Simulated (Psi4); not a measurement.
# B2O2 (diboron dioxide): CAM-B3LYP/def2-TZVPPD (density fitting, sweep point 5)

What is the vertical ionisation energy of B2O2 (diboron dioxide) at CAM-B3LYP/def2-TZVPPD (density fitting, sweep point 5)? Input form: a Python script.

Program for the calculation: Psi4 1.11.

### Step 1. The molecule

B2O2 has 4 atoms, charge 0, and is taken as a singlet. As SMILES, `O=BB=O`. The coordinates come from a GFN2-xTB relaxation.

Bond lengths: O1–B2 1.188 Å, B2–B3 1.619 Å, B3–O4 1.188 Å. Angles: O1–B2–B3 179.4°, B2–B3–O4 179.6°.

### Step 2. A single-point energy at CAM-B3LYP/def2-TZVPPD (density fitting, sweep point 5)

job.py reads:

```python
import psi4

psi4.set_memory('1600 MB')
psi4.set_num_threads(1)
psi4.set_output_file('run.log', False)

geom = psi4.geometry("""
0 1
O     -0.733460     0.451810     1.802120
B     -0.300580     0.189000     0.727450
B      0.295060    -0.182970    -0.731290
O      0.738970    -0.457840    -1.798280
symmetry c1
""")

psi4.set_options(dict(basis='def2-TZVPPD', puream=True, scf_type='df', dft_radial_points=99, dft_spherical_points=590))

e = psi4.energy('cam-b3lyp')
print('E =', round(e, 9))
```

Command:

```console
python job.py
```

run.log:

```text
[...]
  Running in c1 symmetry.
[...]
  Nuclear repulsion =   67.367912062511181
[...]
  Multiplicity = 1
[...]
  Nalpha       = 13
  Nbeta        = 13
[...]
    Number of basis functions: 154
[...]
   @DF-RKS iter   1:  -199.92593797885559   -9.48398e-01   6.22149e-03 ADIIS/DIIS
[...]
   @DF-RKS iter   8:  -200.23902540826310   -6.07865e-08   4.09858e-07 DIIS
[...]
    Orbital Energies [Eh]
    ---------------------
    Doubly Occupied:
       1A    -19.242204     2A    -19.242188     3A     -6.891013
       4A     -6.890414     5A     -1.110439     6A     -1.109648
       7A     -0.615031     8A     -0.530234     9A     -0.518308
      10A     -0.484724    11A     -0.484724    12A     -0.459909
      13A     -0.459909
[...]
  @DF-RKS Final Energy:  -200.23902540826310
   => Energetics <=
    Nuclear Repulsion Energy =             67.3679120625111807
    One-Electron Energy =                -406.3839639799252836
    Two-Electron Energy =                 157.3545833185824563
    DFT Exchange-Correlation Energy =     -18.5775568094314849
    Empirical Dispersion Energy =           0.0000000000000000
    VV10 Nonlocal Energy =                  0.0000000000000000
    Total Energy =                       -200.2390254082631031
[...]
 Multipole Moments:
 ------------------------------------------------------------------------------------
     Multipole            Electronic (a.u.)      Nuclear  (a.u.)        Total (a.u.)
 ------------------------------------------------------------------------------------
 L = 1.  Multiply by 2.5417464519 to convert [e a0] to [Debye]
 Dipole X            :         -0.0159064            0.0062520           -0.0096544
 Dipole Y            :          0.0174043           -0.0068359            0.0105685
 Dipole Z            :         -0.0111587            0.0043532           -0.0068055
 Magnitude           :                                                    0.0158498
[...]
```

On the terminal:

```text
E = -200.239025408
```

Run time: 11 s. Hardware: 1 thread of Intel Xeon Platinum 8488C (Sapphire Rapids), shared host; peak memory 1.2 GiB.

### Step 3. The doublet cation

b2o2.py reads:

```python
import psi4

psi4.set_memory('1600 MB')
psi4.set_num_threads(1)
psi4.core.set_output_file('run.log', False)

mol = psi4.geometry("""
1 2
O     -0.733460     0.451810     1.802120
B     -0.300580     0.189000     0.727450
B      0.295060    -0.182970    -0.731290
O      0.738970    -0.457840    -1.798280
symmetry c1
""")

psi4.set_options({
    'reference': 'uks',
    'puream': True,
    'scf_type': 'df',
    'dft_radial_points': 99,
    'dft_spherical_points': 590,
    'maxiter': 150,
})

e_tot, wfn = psi4.energy('cam-b3lyp/def2-TZVPPD', return_wfn=True)
print(f'total energy {e_tot:.8f} hartree = {e_tot * 27.211386:.5f} eV')
```

Command:

```console
python b2o2.py
```

run.log:

```text
[...]
  Running in c1 symmetry.
[...]
  Nuclear repulsion =   67.367912062511181
[...]
  Multiplicity = 2
[...]
  Nalpha       = 13
  Nbeta        = 12
[...]
    Number of basis functions: 154
[...]
   @DF-UKS iter   1:  -199.60508573831854   -6.27545e-01   3.89251e-03 DIIS/ADIIS
[...]
   @DF-UKS iter  10:  -199.73348099989653   -2.36625e-07   5.32280e-07 DIIS
[...]
   @S^2 Observed:                8.123572833E-01
[...]
    Orbital Energies [Eh]
    ---------------------
    Alpha Occupied:
       1A    -19.574211     2A    -19.573965     3A     -7.192941
       4A     -7.192325     5A     -1.439423     6A     -1.438831
       7A     -0.884409     8A     -0.831372     9A     -0.817431
      10A     -0.815186    11A     -0.801615    12A     -0.781049
      13A     -0.763125
    Alpha Virtual:
      14A     -0.316852    15A     -0.307647    16A     -0.161923
      17A     -0.153209    18A     -0.098862    19A     -0.087501
      20A     -0.078774    21A     -0.076722    22A     -0.059138
      23A     -0.051740    24A     -0.051708    25A     -0.046146
[...]
  @DF-UKS Final Energy:  -199.73348099989653
   => Energetics <=
    Nuclear Repulsion Energy =             67.3679120625111807
    One-Electron Energy =                -398.4745494399393237
    Two-Electron Energy =                 149.7338455494134450
    DFT Exchange-Correlation Energy =     -18.3606891718818588
    Empirical Dispersion Energy =           0.0000000000000000
    VV10 Nonlocal Energy =                  0.0000000000000000
    Total Energy =                       -199.7334809998965284
[...]
 Multipole Moments:
 ------------------------------------------------------------------------------------
     Multipole            Electronic (a.u.)      Nuclear  (a.u.)        Total (a.u.)
 ------------------------------------------------------------------------------------
 L = 1.  Multiply by 2.5417464519 to convert [e a0] to [Debye]
 Dipole X            :         -0.0167124            0.0062520           -0.0104604
 Dipole Y            :          0.0185175           -0.0068359            0.0116817
 Dipole Z            :         -0.0096227            0.0043532           -0.0052695
 Magnitude           :                                                    0.0165424
[...]
```

Standard output:

```text
total energy -199.73348100 hartree = -5435.02485 eV
```

Wall time 18 s (1 thread of Intel Xeon Platinum 8488C (Sapphire Rapids), shared host); peak memory 1.2 GiB.

### Step 4. Outcome

Level: CAM-B3LYP/def2-TZVPPD (density fitting, sweep point 5).

| quantity | value |
| --- | --- |
| singlet B2O2: total energy | -200.23903 Eh |
| singlet B2O2: dipole moment | 0.04 D |
| singlet B2O2: HOMO energy | -12.51 eV |
| singlet B2O2: LUMO energy | -1.31 eV |
| singlet B2O2: HOMO–LUMO gap | 11.20 eV |
| doublet cation: total energy | -199.73348 Eh |
| doublet cation: HOMO energy (highest over α and β) | -18.75 eV |
| doublet cation: LUMO energy (lowest over α and β) | -15.04 eV |
| doublet cation: ⟨S²⟩ | 0.812 |
| vertical ionisation energy (to the doublet cation) | 13.757 eV |

In words: The vertical ionisation energy comes to 13.76 eV (317 kcal/mol). −ε(HOMO) before ionisation, 12.51 eV, is 1.24 eV below this ionisation energy.
